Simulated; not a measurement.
# SbAu2: one candidate structure

Aim: relax SbAu2 from this start, marcasite type (Pnnm, No. 58), and see where it ends.

Method: DFT PBE, scalar-relativistic, plane waves, PAW.

### 1 The starting structure

It takes space group Pnnm (No. 58, orthorhombic). Conventional cell: a = 5.027 Å, b = 6.135 Å, c = 3.830 Å, α = 90.00°, β = 90.00°, γ = 90.00°. Around Sb (site symmetry 2/m) lie 6 Au at 2.53 to 2.55 Å. Au (site symmetry m) is surrounded by 1 Au at 2.50 Å and 3 Sb at 2.53 to 2.55 Å.

As a file:

```
CELL_PARAMETERS angstrom
5.02695 0.00000 0.00000
0.00000 6.13535 0.00000
0.00000 0.00000 3.83010
ATOMIC_POSITIONS crystal
Sb 0.00000 0.00000 0.00000
Sb 0.50000 0.50000 0.50000
Au 0.20040 0.37870 0.00000
Au 0.79960 0.62130 0.00000
Au 0.70040 0.12130 0.50000
Au 0.29960 0.87870 0.50000
```

### 2 Quick check of gap, pressure and forces

input.yaml reads:

```yaml
crystal:
  lattice:
    - [5.0269456322, 0.0, 0.0]
    - [0.0, 6.13534835, 0.0]
    - [0.0, 0.0, 3.8300969016]
  atoms:
    - { symbol: Sb, position: [0.0, 0.0, 0.0] }
    - { symbol: Sb, position: [0.5, 0.5, 0.5] }
    - { symbol: Au, position: [0.2004, 0.3787, 0.0] }
    - { symbol: Au, position: [0.7996, 0.6213, 0.0] }
    - { symbol: Au, position: [0.7004, 0.1213, 0.5] }
    - { symbol: Au, position: [0.2996, 0.8787, 0.5] }
basis:
  ecutwfc: 420
kpoints:
  mp_grid: { grid: [4, 4, 6] }
hamiltonian:
  xc: pbe
scf:
  occupations: { method: gaussian, width: 0.1 }
  lower_state_search: "off"
output:
  forces: true
  stress: true
  eigenvalues: true
```

Command:

```console
> dft run input.yaml --threads 1 --pin off --max-ram 2560MiB --backend cpu --events-out ev --progress --plain --runs-dir out
```

The log of the run, shortened:

```text
[...]
SCF converged after 7 iterations
Free energy (F): -65562.068663 eV
[...]
E sigma→0 (E₀):  -65562.060319 eV
Entropy (-TS):   -0.016688 eV (-2.781 meV/atom)
Fermi energy:    17.487173 eV
[...]
--- Forces (eV/Å), atoms counted from 1 ---
  atom   1  Sb     0.00000000    -0.00000000     0.00000000
  atom   2  Sb     0.00000000    -0.00000000     0.00000000
  atom   3  Au     0.53026058    -0.79453122     0.00000000
  atom   4  Au    -0.53026058     0.79453122     0.00000000
  atom   5  Au     0.53026058     0.79453122     0.00000000
  atom   6  Au    -0.53026058    -0.79453122     0.00000000
[...]
--- Stress (GPa, compression-positive) ---
       37.995122      -0.000000       0.000000
       -0.000000      36.750954      -0.000000
        0.000000      -0.000000      33.707013
  P = ⅓ Tr σ = 36.1510 GPa (361.510 kbar)
--- Band table (eV; the first three rows and the last of 36) ---
[...]
```

Run time: 6.6 s. Hardware: 1 thread of Intel Xeon 6975P-C (Granite Rapids), shared host; peak memory 0.52 GiB.

Read-out: pressure 36.2 GPa, largest force 0.96 eV/Å, gap on this mesh none (metal). Stress or forces are large, so a loose relaxation on a coarse mesh comes first.

### 3 Coarse relaxation

Changes to input.yaml since step 2:

```diff
@@ -15,3 +15,3 @@
 kpoints:
-  mp_grid: { grid: [4, 4, 6] }
+  mp_grid: { grid: [4, 4, 4] }
 hamiltonian:
@@ -25 +25,6 @@
   eigenvalues: true
+relax:
+  adjacent_minimum: "off"
+  f_tol: 0.04
+  max_steps: 70
+  cell: { stress_tol: 0.4 }
```

Command:

```console
> dft run input.yaml --threads 1 --pin off --max-ram 2560MiB --backend cpu --events-out ev --progress --plain --runs-dir out
```

The log of the run:

```text
Warning: RAYON_NUM_THREADS=1 ignored (pool sized by the plan → 1); use --threads N
Engine: dft, x86_64-unknown-linux-gnu
Pseudopotentials: kind: paw
Pseudopotential: Sb, paw, valence charge 15, recommended cutoff 420 eV (normal), Sb.paw
Pseudopotential: Au, paw, valence charge 19, recommended cutoff 420 eV (normal), Au.paw
Functional definition: PBE
  parameter kappa = 0.804
  parameter beta = 0.06672455060314922
  exchange = pbe_x(kappa = kappa, mu = beta*pi^2/3)
  correlation = pbe_c(beta = beta)
Crystal: 6 atoms, lattice volume = 118.128 Å³
Basis set: ecut = 420 eV, 2329 PW (Γ), exchange–correlation on 72×90×54 points (8 copies of the dense FFT grid, shifted against one another)
Bands: 64, of which v1, the nominal top of the filled ones, is band 53 counted from 1 (52 counted from 0)
Symmetry: 8 space group operations
Space group: Pnnm (ITA 58), of the structure as read, at distance tolerance 4.9e-5 Å
k-points: 27 of 64
Non-local potential: Sb, projectors of the file, l = 0: 2, l = 1: 2, l = 2: 2, l = 3: 2
Non-local potential: Au, projectors of the file, l = 0: 3, l = 1: 2, l = 2: 2, l = 3: 1
PAW form: soft (Blöchl's): semilocal exchange-correlation on the pseudo side does not see the compensation charge
PAW one-centre angular grid: Sb, 590 points (default); XC on 64 Gauss nodes
PAW one-centre angular grid: Au, 590 points (default); XC on 64 Gauss nodes
Initial density: superposition of atomic densities (neutral atoms: chi_scale 0, normalization atom), corrected by the library's trained network
Initial wavefunctions: pseudopotential atomic-orbital guess
Functional: x = pbe(κ = 0.804, μ = 0.2195149727645171), c = pbe(β = 0.06672455060314922)
SCF iter   1: F=—  HF=-65562.192281 eV  |F-HF|=—  |Δ(HF+E_count)|=         —  Δρ=2.82e-3  dr2=6.97e-3  ethr=1.77e-3  ⟨swp⟩=6.5  Hψ=6744  notcnv=0  defer=38
preconditioner: auto → Kerker (q_TF=auto, 2.679 Å⁻¹)  [metal: Δε(μ)=0.038 eV  Ē_g=10.384 eV  σ=0.100 eV  W_gap=0.21  n_scr=38 (ndim 8)  ℏωp=25.1 eV  f_vac=0.005  D(μ)=2.99/eV (n_scr^D=20)]
SCF iter   2: F=—  HF=-65562.193280 eV  |F-HF|=—  |Δ(HF+E_count)|=   9.99e-4  Δρ=1.67e-3  dr2=2.79e-3  ethr=6.57e-6  ⟨swp⟩=2.0  Hψ=2696  notcnv=0  defer=52
SCF iter   3: F=—  HF=-65562.193073 eV  |F-HF|=—  |Δ(HF+E_count)|=   2.07e-4  Δρ=3.37e-4  dr2=2.19e-4  ethr=2.63e-6  ⟨swp⟩=2.0  Hψ=2329  notcnv=0  defer=52
SCF iter   4: F=—  HF=-65562.193040 eV  |F-HF|=—  |Δ(HF+E_count)|=   3.29e-5  Δρ=1.39e-4  dr2=3.51e-5  ethr=2.07e-7  ⟨swp⟩=2.0  Hψ=2331  notcnv=0  defer=52
SCF iter   5: F=—  HF=-65562.193029 eV  |F-HF|=—  |Δ(HF+E_count)|=   1.04e-5  Δρ=4.35e-5  dr2=3.51e-6  ethr=3.31e-8  ⟨swp⟩=2.0  Hψ=2313  notcnv=0  defer=52
SCF iter   6: F=—  HF=-65562.193030 eV  |F-HF|=—  |Δ(HF+E_count)|=   4.93e-7  Δρ=1.46e-5  dr2=3.98e-7  ethr=3.31e-9  ⟨swp⟩=2.7  Hψ=2328  notcnv=0  defer=52
SCF iter   7: F=-65562.193030 eV  HF=-65562.193030 eV  |F-HF|=7.07e-9  |Δ(HF+E_count)|=   1.29e-7  Δρ=4.35e-6  dr2=3.34e-8  ethr=9.43e-11  ⟨swp⟩=10.1  Hψ=7558  notcnv=0
SCF 1 converged in 7 iterations: F = -65562.193030 eV  dr2 = 3.34e-8
relax step   1: F+E_penalty+E_count = -65562.19302989 eV  Δ(F+E_penalty+E_count) = +0.000e0 eV  max|allowed force component| = 7.594e-1 eV/Å  Δτ_max = 0.0000 Å  P = +36.521 GPa  Ω = 118.128 Å³  (7 SCF iters, dr2 threshold 1.00e-7 eV, accepted)
[... from here on, the SCF cycles and remarks between the steps are left out ...]
relax step   2: F+E_penalty+E_count = -65564.68913699 eV  Δ(F+E_penalty+E_count) = -2.496e0 eV  max|allowed force component| = 1.834e-1 eV/Å  Δτ_max = 0.0251 Å  P = +12.343 GPa  Ω = 135.114 Å³  energy of the carried Pulay correction = -7.935e-3 eV  (6 SCF iters, dr2 threshold 6.00e-7 eV, accepted)
relax step   3: F+E_penalty+E_count = -65565.22678513 eV  Δ(F+E_penalty+E_count) = -5.376e-1 eV  max|allowed force component| = 8.193e-2 eV/Å  Δτ_max = 0.0294 Å  P = +3.723 GPa  Ω = 145.611 Å³  energy of the carried Pulay correction = -1.233e-2 eV  (6 SCF iters, dr2 threshold 6.00e-7 eV, accepted)
relax step   4: F+E_penalty+E_count = -65565.30574954 eV  Δ(F+E_penalty+E_count) = -7.896e-2 eV  max|allowed force component| = 4.945e-2 eV/Å  Δτ_max = 0.0625 Å  P = +0.555 GPa  Ω = 149.153 Å³  energy of the carried Pulay correction = -1.374e-2 eV  (7 SCF iters, dr2 threshold 6.00e-7 eV, accepted)
relax step   5: F+E_penalty+E_count = -65565.31286572 eV  Δ(F+E_penalty+E_count) = -7.116e-3 eV  max|allowed force component| = 7.225e-2 eV/Å  Δτ_max = 0.0224 Å  P = -0.260 GPa  Ω = 149.782 Å³  energy of the carried Pulay correction = -1.398e-2 eV  (6 SCF iters, dr2 threshold 6.00e-7 eV, accepted)
relax step   6: F+E_penalty+E_count = -65565.34025203 eV  Δ(F+E_penalty+E_count) = -2.739e-2 eV  max|allowed force component| = 1.192e-1 eV/Å  Δτ_max = 0.0408 Å  P = -1.152 GPa  Ω = 149.449 Å³  energy of the carried Pulay correction = -1.385e-2 eV  (6 SCF iters, dr2 threshold 5.37e-7 eV, accepted)
relax step   7: F+E_penalty+E_count = -65565.36218878 eV  Δ(F+E_penalty+E_count) = -2.194e-2 eV  max|allowed force component| = 1.617e-1 eV/Å  Δτ_max = 0.0621 Å  P = -2.769 GPa  Ω = 148.100 Å³  energy of the carried Pulay correction = -1.332e-2 eV  (6 SCF iters, dr2 threshold 6.00e-7 eV, accepted)
relax step   8: F+E_penalty+E_count = -65565.47055753 eV  Δ(F+E_penalty+E_count) = -1.084e-1 eV  max|allowed force component| = 1.390e-1 eV/Å  Δτ_max = 0.0972 Å  P = -0.093 GPa  Ω = 138.862 Å³  energy of the carried Pulay correction = -9.546e-3 eV  (7 SCF iters, dr2 threshold 6.00e-7 eV, accepted)
relax step   9: F+E_penalty+E_count = -65565.49280792 eV  Δ(F+E_penalty+E_count) = -2.225e-2 eV  max|allowed force component| = 9.608e-2 eV/Å  Δτ_max = 0.0784 Å  P = +0.706 GPa  Ω = 133.945 Å³  energy of the carried Pulay correction = -7.423e-3 eV  (6 SCF iters, dr2 threshold 6.00e-7 eV, accepted)
relax step  10: F+E_penalty+E_count = -65565.49888153 eV  Δ(F+E_penalty+E_count) = -6.074e-3 eV  max|allowed force component| = 1.612e-2 eV/Å  Δτ_max = 0.0271 Å  P = -0.144 GPa  Ω = 135.337 Å³  energy of the carried Pulay correction = -8.032e-3 eV  (5 SCF iters, dr2 threshold 6.00e-7 eV, accepted)
relax step  11: F+E_penalty+E_count = -65565.72549038 eV  Δ(F+E_penalty+E_count) = -2.266e-1 eV  max|allowed force component| = 2.525e-2 eV/Å  Δτ_max = 0.0000 Å  P = +2.309 GPa  Ω = 135.337 Å³  stress off target by 6.69e0 GPa  SCF on the basis re-selected at this cell (its energy is not comparable with the rows above)  (7 SCF iters)
relax step  12: F+E_penalty+E_count = -65565.86508145 eV  Δ(F+E_penalty+E_count) = -1.396e-1 eV  max|allowed force component| = 3.544e-1 eV/Å  Δτ_max = 0.0990 Å  P = +0.320 GPa  Ω = 133.688 Å³  energy of the carried Pulay correction = +2.438e-4 eV  (6 SCF iters, dr2 threshold 6.00e-7 eV, accepted)
relax step  13: F+E_penalty+E_count = -65565.93427947 eV  Δ(F+E_penalty+E_count) = -6.920e-2 eV  max|allowed force component| = 1.798e-3 eV/Å  Δτ_max = 0.0943 Å  P = +0.975 GPa  Ω = 129.994 Å³  energy of the carried Pulay correction = +1.224e-3 eV  (6 SCF iters, dr2 threshold 6.00e-7 eV, accepted)
relax step  14: F+E_penalty+E_count = -65565.97091737 eV  Δ(F+E_penalty+E_count) = -3.664e-2 eV  max|allowed force component| = 3.037e-2 eV/Å  Δτ_max = 0.0672 Å  P = +0.652 GPa  Ω = 128.193 Å³  energy of the carried Pulay correction = +1.584e-3 eV  (6 SCF iters, dr2 threshold 6.00e-7 eV, accepted)
relax step  15: F+E_penalty+E_count = -65566.00125761 eV  Δ(F+E_penalty+E_count) = -3.034e-2 eV  max|allowed force component| = 6.469e-2 eV/Å  Δτ_max = 0.0804 Å  P = +0.625 GPa  Ω = 126.112 Å³  energy of the carried Pulay correction = +1.994e-3 eV  (6 SCF iters, dr2 threshold 6.00e-7 eV, accepted)
relax step  16: F+E_penalty+E_count = -65566.05139387 eV  Δ(F+E_penalty+E_count) = -5.014e-2 eV  max|allowed force component| = 8.578e-2 eV/Å  Δτ_max = 0.1493 Å  P = +1.805 GPa  Ω = 122.316 Å³  energy of the carried Pulay correction = +2.720e-3 eV  (6 SCF iters, dr2 threshold 6.00e-7 eV, accepted)
relax step  17: F+E_penalty+E_count = -65565.94944462 eV  Δ(F+E_penalty+E_count) = +1.019e-1 eV  max|allowed force component| = 1.294e-1 eV/Å  Δτ_max = 0.1525 Å  P = -5.752 GPa  Ω = 131.698 Å³  energy of the carried Pulay correction = -1.704e-4 eV  (7 SCF iters, dr2 threshold 6.00e-7 eV, rejected (line search))
relax step  18: F+E_penalty+E_count = -65566.12062321 eV  Δ(F+E_penalty+E_count) = -6.923e-2 eV  max|allowed force component| = 2.345e-2 eV/Å  Δτ_max = 0.0946 Å  P = -0.587 GPa  Ω = 124.535 Å³  energy of the carried Pulay correction = +2.035e-3 eV  (9 SCF iters, accepted)
relax step  19: F+E_penalty+E_count = -65566.12919145 eV  Δ(F+E_penalty+E_count) = -8.568e-3 eV  max|allowed force component| = 4.969e-2 eV/Å  Δτ_max = 0.0760 Å  P = +0.086 GPa  Ω = 123.407 Å³  energy of the carried Pulay correction = +2.291e-3 eV  (6 SCF iters, dr2 threshold 6.00e-7 eV, accepted)
relax step  20: F+E_penalty+E_count = -65566.13144029 eV  Δ(F+E_penalty+E_count) = -2.249e-3 eV  max|allowed force component| = 7.735e-3 eV/Å  Δτ_max = 0.0078 Å  P = -0.075 GPa  Ω = 123.570 Å³  energy of the carried Pulay correction = +2.259e-3 eV  (5 SCF iters, dr2 threshold 1.54e-7 eV, accepted)
relax step  21: F+E_penalty+E_count = -65566.11856634 eV  Δ(F+E_penalty+E_count) = +1.287e-2 eV  max|allowed force component| = 5.053e-2 eV/Å  Δτ_max = 0.0105 Å  P = +0.200 GPa  Ω = 123.893 Å³  energy of the carried Pulay correction = +2.283e-3 eV  (7 SCF iters, rejected (line search))
relax step  22: F+E_penalty+E_count = -65566.13289435 eV  Δ(F+E_penalty+E_count) = -1.454e-3 eV  max|allowed force component| = 8.868e-3 eV/Å  Δτ_max = 0.0152 Å  P = -0.046 GPa  Ω = 123.580 Å³  energy of the carried Pulay correction = +2.273e-3 eV  (7 SCF iters, accepted)
relax step  23: F+E_penalty+E_count = -65566.14929530 eV  Δ(F+E_penalty+E_count) = -1.640e-2 eV  max|allowed force component| = 1.134e-2 eV/Å  Δτ_max = 0.0000 Å  P = +0.270 GPa  Ω = 123.580 Å³  stress off target by 6.67e-1 GPa  SCF on the basis re-selected at this cell (its energy is not comparable with the rows above)  (5 SCF iters)
relax step  24: F+E_penalty+E_count = -65566.16030175 eV  Δ(F+E_penalty+E_count) = -1.101e-2 eV  max|allowed force component| = 9.979e-3 eV/Å  Δτ_max = 0.0095 Å  P = -0.023 GPa  Ω = 123.765 Å³  energy of the carried Pulay correction = -6.783e-5 eV  (5 SCF iters, dr2 threshold 6.00e-7 eV, accepted)
relax step  25: F+E_penalty+E_count = -65566.16455492 eV  Δ(F+E_penalty+E_count) = -4.253e-3 eV  max|allowed force component| = 1.493e-2 eV/Å  Δτ_max = 0.0212 Å  P = +0.437 GPa  Ω = 123.126 Å³  energy of the carried Pulay correction = +1.149e-4 eV  (5 SCF iters, dr2 threshold 6.00e-7 eV, accepted)
relax step  26: F+E_penalty+E_count = -65566.16580867 eV  Δ(F+E_penalty+E_count) = -1.254e-3 eV  max|allowed force component| = 3.343e-3 eV/Å  Δτ_max = 0.0316 Å  P = -0.035 GPa  Ω = 123.673 Å³  energy of the carried Pulay correction = -4.961e-5 eV  (5 SCF iters, dr2 threshold 6.00e-7 eV, accepted)
relax step  27: F+E_penalty+E_count = -65566.16577690 eV  Δ(F+E_penalty+E_count) = +3.177e-5 eV  max|allowed force component| = 3.301e-3 eV/Å  Δτ_max = 0.0000 Å  P = -0.039 GPa  Ω = 123.673 Å³  stress off target by 1.08e-1 GPa  SCF on the basis re-selected at this cell (its energy is not comparable with the rows above)  (3 SCF iters)
basis re-selected at this cell: Δ(F+E_penalty+E_count) = +3.177e-5 eV, ΔP = -0.004 GPa vs the last step (what re-selecting the basis moved, of the pressure what is left beyond the Pulay correction that the steps carried, after the strain that the cell walked since its last selection, with what the two solves' SCF thresholds leave and, on support functions, any second-order correction that the steps lacked; it is no measure of the basis error at this ecutwfc). The dense FFT grid was sized anew with the basis: this SCF ran on 25×64×25 points, the steps before it on 25×60×25, so part of this shift can come from that change (see relax.cell in the input reference). This SCF's stress stands 1.08e-1 GPa from its target on what of the cell is left free (relax.cell.stress_tol is 4.00e-1 GPa) and its largest allowed force component is 3.30e-3 eV/Å (relax.f_tol is 4.00e-2 eV/Å): within both
SCF converged after 3 iterations
Free energy (F): -65566.165777 eV
Harris-Foulkes:  -65566.165777 eV  (|F-HF|=1.98e-9)
Internal energy: -65566.157311 eV  (E = F + TS)
E sigma→0 (E₀):  -65566.161544 eV
Entropy (-TS):   -0.008466 eV (-1.411 meV/atom)
Fermi energy:    16.685816 eV
--- Per-component energies (eV) ---
  E_band       = -1301.978719
  E_kinetic    = 2831.156511
  E_local      = -10555.403658  (includes V_loc(G=0)·N_el)
  E_nonlocal   = 1019.049048
  E_hartree    = 4564.783972
  E_xc         = -1188.880875
  E_vxc        = -1293.186160  (∫ρ·V_xc dr)
  E_paw        = -47976.133244  (= ΣΔE_a)
  E_vpaw       = -2433.166967  (= ΣTr[D̂ρ^β])
  E_aug_tail   = 0.005696  (compensation charges beyond the density's cutoff)
  E_ewald      = -14260.734762
  E_smearing   = -0.008466  (= −TS)
  E_closure    = -0.000000  (closes the sum)
  Σ components = -65566.165777   (vs F -65566.165777, Δ=0.00e0)
--- Forces (eV/Å), atoms counted from 1 ---
  atom   1  Sb    -0.00000000     0.00000000    -0.00000000
  atom   2  Sb     0.00000000     0.00000000     0.00000000
  atom   3  Au     0.00069528    -0.00330116     0.00000000
  atom   4  Au    -0.00069528     0.00330116    -0.00000000
  atom   5  Au     0.00069528     0.00330116    -0.00000000
  atom   6  Au    -0.00069528    -0.00330116     0.00000000
  max |Σ_I F_I| component: 8.67e-19 eV/Å
--- Stress (GPa, compression-positive) ---
       -0.108255      -0.000000       0.000000
       -0.000000      -0.060417       0.000000
        0.000000       0.000000       0.051911
  P = ⅓ Tr σ = -0.0389 GPa (-0.389 kbar)
--- Band table (eV; the first three rows and the last of 27) ---
  k-point 0: bands = ["-89.1615", "-89.1609", "-89.1572", "-89.1565", "-40.6558", "-40.6302", "-40.6295", "-40.6221", "-40.6200", "-40.6091", "-40.6071", "-40.6038", "-40.5731", "-40.5710", "-40.5632", "-40.5611", "-12.9049", "-12.9038", "-12.8875", "-12.8873", "-12.8865", "-12.8862", "-12.8812", "-12.8809", "-12.8622", "-12.8622", "4.5785", "5.4475", "8.5675", "10.3541", "10.8694", "10.9895", "11.0470", "11.5908", "11.7033", "11.7166", "11.7457", "11.7943", "11.7997", "11.9316", "12.1849", "12.2657", "12.4999", "12.7397", "12.9723", "13.0029", "13.3033", "13.3799", "13.3803", "14.0062", "16.1189", "16.2883", "16.7387", "18.4778", "18.5811", "18.8487", "19.8875", "20.9908", "21.3942", "21.6750", "22.2414", "22.9625", "23.1546", "26.2504"]
[... 3 lines left out ...]
--- Relaxed structure (24 steps of the walk, 22 accepted, 3 SCFs on fresh bases) ---
  F+E_penalty+E_count = -65566.16577690 eV   max|allowed force component| = 3.301e-3 eV/Å   (the final SCF, on the basis selected at the relaxed cell)
  cell:  # Å, volume = 123.6728 Å³
    - [3.6301788196335765, 3.6006140725606426e-32, -4.5382468816339544e-32]
    - [4.059856189823042e-32, 9.14327356619071, -1.2041076731163552e-33]
    - [-3.457750807707665e-32, -7.5168495819731855e-34, 3.7260125875699157]
  atoms:
    - { symbol: Sb, position: [-1.6966678604173847e-18, 1.1191888980639152e-19, 4.7477838728798994e-66] }
    - { symbol: Sb, position: [0.5, 0.5000000000000001, 0.5000000000000001] }
    - { symbol: Au, position: [-0.0003038261908476232, 0.3312417831518858, 2.1382117680737565e-50] }
    - { symbol: Au, position: [1.0003038261908475, 0.6687582168481144, 0.0] }
    - { symbol: Au, position: [0.4996961738091524, 0.1687582168481143, 0.5000000000000001] }
    - { symbol: Au, position: [0.5003038261908476, 0.831241783151886, 0.5000000000000001] }
```

Run time: 3 min. Hardware: 1 thread of Intel Xeon 6975P-C (Granite Rapids), shared host; peak memory 0.53 GiB.

Relaxation path:

```
step  energy from step 1 (eV/cell)  largest force component (eV/Å)  pressure (GPa)  volume (Å³)
   1                        0.0000                          0.7594           36.52       118.13
   2                       -2.4961                          0.1834           12.34       135.11
   3                       -3.0338                          0.0819            3.72       145.61
   4                       -3.1127                          0.0494            0.55       149.15
   5                       -3.1198                          0.0722           -0.26       149.78
   6                       -3.1472                          0.1192           -1.15       149.45
   7                       -3.1692                          0.1617           -2.77       148.10
   8                       -3.2775                          0.1390           -0.09       138.86
   9                       -3.2998                          0.0961            0.71       133.94
  10                       -3.3059                          0.0161           -0.14       135.34
  11                       -3.5325                          0.0252            2.31       135.34
  12                       -3.6721                          0.3544            0.32       133.69
  13                       -3.7412                          0.0018            0.97       129.99
  14                       -3.7779                          0.0304            0.65       128.19
  15                       -3.8082                          0.0647            0.63       126.11
  16                       -3.8584                          0.0858            1.80       122.32
  17                       -3.7564                          0.1294           -5.75       131.70
  18                       -3.9276                          0.0235           -0.59       124.54
  19                       -3.9362                          0.0497            0.09       123.41
  20                       -3.9384                          0.0077           -0.07       123.57
  21                       -3.9255                          0.0505            0.20       123.89
  22                       -3.9399                          0.0089           -0.05       123.58
  23                       -3.9563                          0.0113            0.27       123.58
  24                       -3.9673                          0.0100           -0.02       123.77
  25                       -3.9715                          0.0149            0.44       123.13
  26                       -3.9728                          0.0033           -0.04       123.67
  27                       -3.9727                          0.0033           -0.04       123.67
```

Step 1 is the start. Steps 11, 23, 27 each repeat the geometry before them on a plane-wave basis chosen anew, so the energy can jump there without any move. Steps 17, 21 were tried and not accepted.

|  | before | after | change |
| --- | --- | --- | --- |
| a (Å) | 5.027 | 3.630 | -27.8 % |
| b (Å) | 6.135 | 9.143 | +49.0 % |
| c (Å) | 3.830 | 3.726 | -2.7 % |
| volume (Å³/atom) | 19.69 | 20.61 | +4.7 % |
| shortest distance (Å) | 2.505 | 2.995 | +19.6 % |
| space group (0.01 Å) | Pnnm | Immm | changed |

The run keeps the 8 symmetry operations of the start, so it could not have lowered the symmetry.

(Part 1 of 3 ends here.)
